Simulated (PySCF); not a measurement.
# WBr₆ (-2): ligand-field states, part 2 of 2

PySCF 2.14.0. Atoms count from 0.

## Step 6: Ligand-field states: state-averaged CASSCF (axial bond length × 1.1) in water

What the job is given:

```
{"job": {"kind": "lf", "basis": {"metal": "x2c-TZVPall", "ligand": "x2c-SVPall"}, "nevpt": true, "solvent": "water", "reuse": true}, "charge": -2, "metal": "W", "open_shell": "d2"}
W      0.000000     0.000000     0.000000
Br     0.000000     0.000000     2.772000
Br     0.000000     0.000000    -2.772000
Br     2.520000     0.000000     0.000000
Br    -2.520000     0.000000     0.000000
Br     0.000000     2.520000     0.000000
Br    -0.000000    -2.520000     0.000000
```

With the program's defaults for keys left out, this is: state-averaged CASSCF of the metal d shell, SC-NEVPT2 on the averaged canonical orbitals, state-interaction spin-orbit coupling.

Output:

```text
basis functions 273, electrons 286, active (2e, 5o)
start from the orbitals of the previous structure
stage 1: DIIS on the effective Fock matrix, level shift 0.30
cycle   1  E = -31764.1477519696  dE = -3.176e+04  max|g| = 2.048e+01
cycle   2  E = -31764.6701014368  dE = -5.223e-01  max|g| = 1.938e-01
cycle   3  E = -31764.6901019392  dE = -2.000e-02  max|g| = 5.431e-02
cycle   4  E = -31764.6928307475  dE = -2.729e-03  max|g| = 2.011e-02
cycle   5  E = -31764.6933252250  dE = -4.945e-04  max|g| = 1.441e-02
cycle   6  E = -31764.6935988515  dE = -2.736e-04  max|g| = 8.805e-03
cycle   7  E = -31764.6937235935  dE = -1.247e-04  max|g| = 4.063e-03
cycle   8  E = -31764.6937489958  dE = -2.540e-05  max|g| = 2.466e-03
cycle   9  E = -31764.6937567227  dE = -7.727e-06  max|g| = 1.523e-03
cycle  10  E = -31764.6937587886  dE = -2.066e-06  max|g| = 9.163e-04
...
cycle  32  E = -31764.6937598317  dE = -1.310e-10  max|g| = 3.332e-05
cycle  33  E = -31764.6937598321  dE = -3.820e-10  max|g| = 3.159e-05
cycle  34  E = -31764.6937598324  dE = -2.838e-10  max|g| = 2.865e-05
cycle  35  E = -31764.6937598326  dE = -2.692e-10  max|g| = 2.521e-05
cycle  36  E = -31764.6937598329  dE = -2.947e-10  max|g| = 2.136e-05
cycle  37  E = -31764.6937598331  dE = -1.273e-10  max|g| = 1.939e-05
cycle  38  E = -31764.6937598331  dE = -6.548e-11  max|g| = 1.821e-05
cycle  39  E = -31764.6937598331  dE =  1.455e-11  max|g| = 1.822e-05
cycle  40  E = -31764.6937598331  dE = -3.638e-12  max|g| = 1.829e-05
stage 2: quasi-Newton rotations from the point of smallest gradient
cycle  42  E = -31764.6937598335  dE = -4.038e-10  max|g| = 6.179e-06
converged average energy = -31764.6937598335

 mult deg   label        CASSCF/cm-1   NEVPT2/cm-1
   3   1   3A2g                0.0           0.0
   3   2   3Eg              1267.4        1504.3
   1   1   1B2g             8468.6        7277.4
   1   1   1B1g             8991.9        7758.4
   1   2   1Eg             10070.1        8864.2
   1   1   1A1g            10507.7        9410.8
   1   1   1A1g            21169.8       18201.1
   3   1   3B2g            17879.4       20316.7
   3   2   3Eg             20517.7       22148.6
   1   1   1B2g            25286.5       26208.1
   1   2   1Eg             27392.0       27759.6
   3   2   3Eg             29358.2       30298.7
   3   1   3A2g            34524.2       34648.4
   1   2   1Eg             35212.7       35517.2
   1   1   1A2g            38176.0       38271.1
   3   1   3B1g            44461.0       47916.0
   1   1   1A1g            48887.4       49291.4
   1   1   1B1g            51570.5       53251.7
   1   1   1A1g            68213.8       66721.4

spin-orbit levels / cm-1
      0.00  x1  3A2g 0.73 3Eg 0.21 1A1g 0.04
    413.15  x2  3A2g 0.66 3Eg 0.29 1Eg 0.03
   1045.82  x1  3Eg 0.91 1B1g 0.07
   1336.77  x1  3Eg 0.91 1B2g 0.07
   4266.68  x2  3Eg 0.66 3A2g 0.32
   4775.91  x1  3Eg 0.99
   5327.05  x1  3Eg 0.73 3A2g 0.21 1A1g 0.05
   9220.60  x1  1B2g 0.89 3Eg 0.08 3Eg 0.04
  10080.57  x1  1B1g 0.91 3Eg 0.07
  10806.30  x2  1Eg 0.93
  11612.49  x1  1A1g 0.94 3A2g 0.03
  20286.26  x1  1A1g 0.81 3Eg 0.10 3Eg 0.03
  21988.87  x1  3B2g 0.80 3Eg 0.19
  22218.36  x2  3B2g 0.81 3Eg 0.13
  23513.61  x1  3Eg 0.99
  23884.08  x1  3Eg 0.84 1A1g 0.12
  24378.80  x2  3Eg 0.80 3B2g 0.11 1Eg 0.08
  24827.52  x1  3Eg 0.80 1B2g 0.13 1B2g 0.04
  25729.61  x1  3Eg 0.77 3B2g 0.17 3Eg 0.03
  28528.12  x1  1B2g 0.77 3Eg 0.12 3Eg 0.10
  30297.06  x2  1Eg 0.82 3Eg 0.09 3Eg 0.04
  32099.33  x1  3Eg 0.94
  32198.71  x2  3Eg 0.81 1Eg 0.08 3A2g 0.06
  32323.02  x1  3Eg 0.86 1B2g 0.08 3Eg 0.05
  32511.66  x1  3Eg 0.81 3A2g 0.14
  32809.38  x1  3Eg 0.94 1A2g 0.05
  35865.00  x2  3A2g 0.57 1Eg 0.41
  37663.43  x1  3A2g 0.83 3Eg 0.15
  39102.45  x2  1Eg 0.54 3A2g 0.37 3Eg 0.08
  40874.03  x1  1A2g 0.95 3Eg 0.04
```

Wall time 4 min (1 thread of Intel Xeon Platinum 8488C, shared host); peak memory 0.67 GiB.

Warnings kept with the result: strongly covalent, metal-shell active space is small for this complex.

Key values:

| quantity | value |
| --- | --- |
| spin-orbit constant ζ | 2254 cm⁻¹ |

Powder susceptibility:

| T (K) | χT (cm³ K/mol) | μ(eff) |
| --- | --- | --- |
| 2 | 0.001 | 0.09 |
| 20 | 0.011 | 0.29 |
| 100 | 0.055 | 0.66 |
| 300 | 0.160 | 1.13 |

## Step 7: Ligand-field states: state-averaged CASSCF (axial bond length × 1.2) in water

The job, as its differences from that of step 6:

```diff
@@ -2,4 +2,4 @@
 W      0.000000     0.000000     0.000000
-Br     0.000000     0.000000     2.772000
-Br     0.000000     0.000000    -2.772000
+Br     0.000000     0.000000     3.024000
+Br     0.000000     0.000000    -3.024000
 Br     2.520000     0.000000     0.000000
```

Method: state-averaged CASSCF of the metal d shell, SC-NEVPT2 on the averaged canonical orbitals, state-interaction spin-orbit coupling.

Output:

```text
basis functions 273, electrons 286, active (2e, 5o)
start from the orbitals of the previous structure
stage 1: DIIS on the effective Fock matrix, level shift 0.30
cycle   1  E = -31763.7698325969  dE = -3.176e+04  max|g| = 2.088e+01
cycle   2  E = -31764.6225555888  dE = -8.527e-01  max|g| = 2.626e-01
cycle   3  E = -31764.6695241326  dE = -4.697e-02  max|g| = 1.008e-01
cycle   4  E = -31764.6777180655  dE = -8.194e-03  max|g| = 5.616e-02
cycle   5  E = -31764.6793142377  dE = -1.596e-03  max|g| = 3.355e-02
cycle   6  E = -31764.6802202511  dE = -9.060e-04  max|g| = 1.942e-02
cycle   7  E = -31764.6805906655  dE = -3.704e-04  max|g| = 1.041e-02
cycle   8  E = -31764.6806737294  dE = -8.306e-05  max|g| = 5.476e-03
cycle   9  E = -31764.6807005504  dE = -2.682e-05  max|g| = 3.352e-03
cycle  10  E = -31764.6807081286  dE = -7.578e-06  max|g| = 1.997e-03
cycle  11  E = -31764.6807107685  dE = -2.640e-06  max|g| = 1.164e-03
cycle  12  E = -31764.6807115840  dE = -8.154e-07  max|g| = 6.629e-04
cycle  13  E = -31764.6807119113  dE = -3.273e-07  max|g| = 3.748e-04
cycle  14  E = -31764.6807120170  dE = -1.058e-07  max|g| = 2.072e-04
cycle  15  E = -31764.6807120547  dE = -3.764e-08  max|g| = 1.139e-04
cycle  16  E = -31764.6807120687  dE = -1.399e-08  max|g| = 7.411e-05
cycle  17  E = -31764.6807120728  dE = -4.118e-09  max|g| = 4.754e-05
cycle  18  E = -31764.6807120748  dE = -2.052e-09  max|g| = 3.039e-05
cycle  19  E = -31764.6807120757  dE = -8.586e-10  max|g| = 2.249e-05
cycle  20  E = -31764.6807120763  dE = -5.675e-10  max|g| = 1.764e-05
cycle  21  E = -31764.6807120765  dE = -2.619e-10  max|g| = 1.542e-05
cycle  22  E = -31764.6807120767  dE = -1.637e-10  max|g| = 1.407e-05
cycle  23  E = -31764.6807120768  dE = -1.310e-10  max|g| = 1.189e-05
cycle  24  E = -31764.6807120769  dE = -7.276e-11  max|g| = 1.041e-05
cycle  25  E = -31764.6807120770  dE = -6.185e-11  max|g| = 9.027e-06
converged average energy = -31764.6807120770

 mult deg   label        CASSCF/cm-1   NEVPT2/cm-1
   3   1   3A2g                0.0           0.0
   3   2   3Eg              1981.0        2304.7
   1   1   1B2g             8010.9        7064.8
   1   1   1B1g             9060.2        7850.1
   1   2   1Eg             11043.2        9807.2
   1   1   1A1g            11533.1       10322.4
   3   1   3B2g            11830.3       13653.1
   3   2   3Eg             14319.5       14973.8
   1   1   1A1g            21136.1       18786.1
   1   1   1B2g            19200.8       19538.9
   1   2   1Eg             21122.9       20970.6
   3   2   3Eg             30066.9       31150.5
   1   1   1A1g            37470.6       36220.4
   3   1   3A2g            36712.5       36458.2
   1   2   1Eg             36476.1       36526.6
   1   1   1A2g            40355.8       40051.5
   3   1   3B1g            38726.6       41541.9
   1   1   1B1g            45186.4       46432.1
   1   1   1A1g            70279.3       68169.6

spin-orbit levels / cm-1
      0.00  x1  3A2g 0.74 3Eg 0.19 1A1g 0.03
    580.67  x2  3A2g 0.70 3Eg 0.24
   1698.63  x1  3Eg 0.86 1B1g 0.09 3B2g 0.04
   2228.04  x1  3Eg 0.86 1B2g 0.10
   4961.58  x2  3Eg 0.69 3A2g 0.27
   5585.69  x1  3Eg 0.99
   6264.39  x1  3Eg 0.76 3A2g 0.19 1A1g 0.05
   8641.75  x1  1B2g 0.76 3Eg 0.13 3Eg 0.11
  10237.73  x1  1B1g 0.85 3Eg 0.08 3Eg 0.06
  11578.97  x2  1Eg 0.82 3B2g 0.10 3Eg 0.05
  12518.77  x1  1A1g 0.88 3Eg 0.06 3A2g 0.05
  15760.48  x1  3B2g 0.76 3Eg 0.20
  16146.96  x2  3B2g 0.60 3Eg 0.26 1Eg 0.11
  16221.07  x1  3Eg 0.85 1A1g 0.08 1A1g 0.03
  16446.91  x1  3Eg 0.99
  17447.68  x2  3Eg 0.68 3B2g 0.21 1Eg 0.09
  18850.03  x1  3Eg 0.72 1B2g 0.15 1B2g 0.11
  19320.57  x1  3Eg 0.73 3B2g 0.19 1B1g 0.04
  21609.40  x1  1A1g 0.91 3Eg 0.04
  22320.61  x1  1B2g 0.83 3Eg 0.14
  23975.97  x2  1Eg 0.89 3Eg 0.04 3B2g 0.04
  32398.57  x1  3Eg 0.95 3B1g 0.04
  32504.31  x1  3Eg 0.96
  32879.87  x2  3Eg 0.89 1Eg 0.04 3A2g 0.03
  33671.91  x1  3Eg 0.84 3A2g 0.11
  34033.70  x1  3Eg 0.95 1A2g 0.04
  37277.65  x2  1Eg 0.51 3A2g 0.45 3B1g 0.03
  39405.20  x1  1A1g 0.71 3A2g 0.26
  39623.17  x1  3A2g 0.60 1A1g 0.24 3Eg 0.14
  40535.29  x2  3A2g 0.51 1Eg 0.36 3Eg 0.09
```

Wall time 2.7 min (1 thread of Intel Xeon Platinum 8488C, shared host); peak memory 0.67 GiB.

Warnings kept with the result: strongly covalent, metal-shell active space is small for this complex.

In short:

| quantity | value |
| --- | --- |
| spin-orbit constant ζ | 2262 cm⁻¹ |

Powder susceptibility:

| T (K) | χT (cm³ K/mol) | μ(eff) |
| --- | --- | --- |
| 2 | 0.001 | 0.08 |
| 20 | 0.007 | 0.24 |
| 100 | 0.037 | 0.54 |
| 300 | 0.122 | 0.99 |

## Step 8: Ligand field across the series

From the NEVPT2 states (cm⁻¹; the spread is that of the fitted one-electron ligand-field levels):

| step | setting | ground state | next state | orbital spread | Racah B | ζ | μ(eff), 300 K |
| --- | --- | --- | --- | --- | --- | --- | --- |
| 2 | as given | 3T1g | 1T2g at 7135 | 27486 | 447 | 2221 | 1.13 |
| 4 | axial bond length × 0.95 | 3Eg | 3A2g at 1285 | 31729 | 439 | 2184 | 1.18 |
| 5 | axial bond length × 1.05 | 3A2g | 3Eg at 883 | 27981 | 479 | 2242 | 1.14 |
| 6 | axial bond length × 1.1 | 3A2g | 3Eg at 1504 | 28644 | 507 | 2254 | 1.13 |
| 7 | axial bond length × 1.2 | 3A2g | 3Eg at 2305 | 29851 | 506 | 2262 | 0.99 |

## Step 9: What came out

The summary covers parts 1 to 2.

| quantity | value |
| --- | --- |
| spin-orbit constant ζ (step 2, state-averaged CASSCF in water) | 2221 cm⁻¹ |
| ground multiplicity, μ(eff) at 300 K (step 2, 6 donors at 2.52 Å) | 3, 1.13 μB |
| ground multiplicity, μ(eff) at 300 K (step 4, 6 donors at 2.39 to 2.52 Å) | 3, 1.18 μB |
| ground multiplicity, μ(eff) at 300 K (step 5, 6 donors at 2.52 to 2.65 Å) | 3, 1.14 μB |
| ground multiplicity, μ(eff) at 300 K (step 6, 6 donors at 2.52 to 2.77 Å) | 3, 1.13 μB |
| ground multiplicity, μ(eff) at 300 K (step 7, 6 donors at 2.52 to 3.02 Å) | 3, 0.99 μB |

In step 2, χT goes from 0.00 at 2 K to 0.16 cm³ K/mol at 300 K, as higher levels fill or mix in. Step 3 is set aside: its active space failed the test for the metal's shell. The spread of the ligand-field levels runs from 27486 cm⁻¹ (as given) to 31729 cm⁻¹ (axial bond length × 0.95); μ(eff) at 300 K: 0.99 to 1.18 μB. The bonding is strongly covalent, and an active space of the metal's shell alone is small for it, so these values are rough.
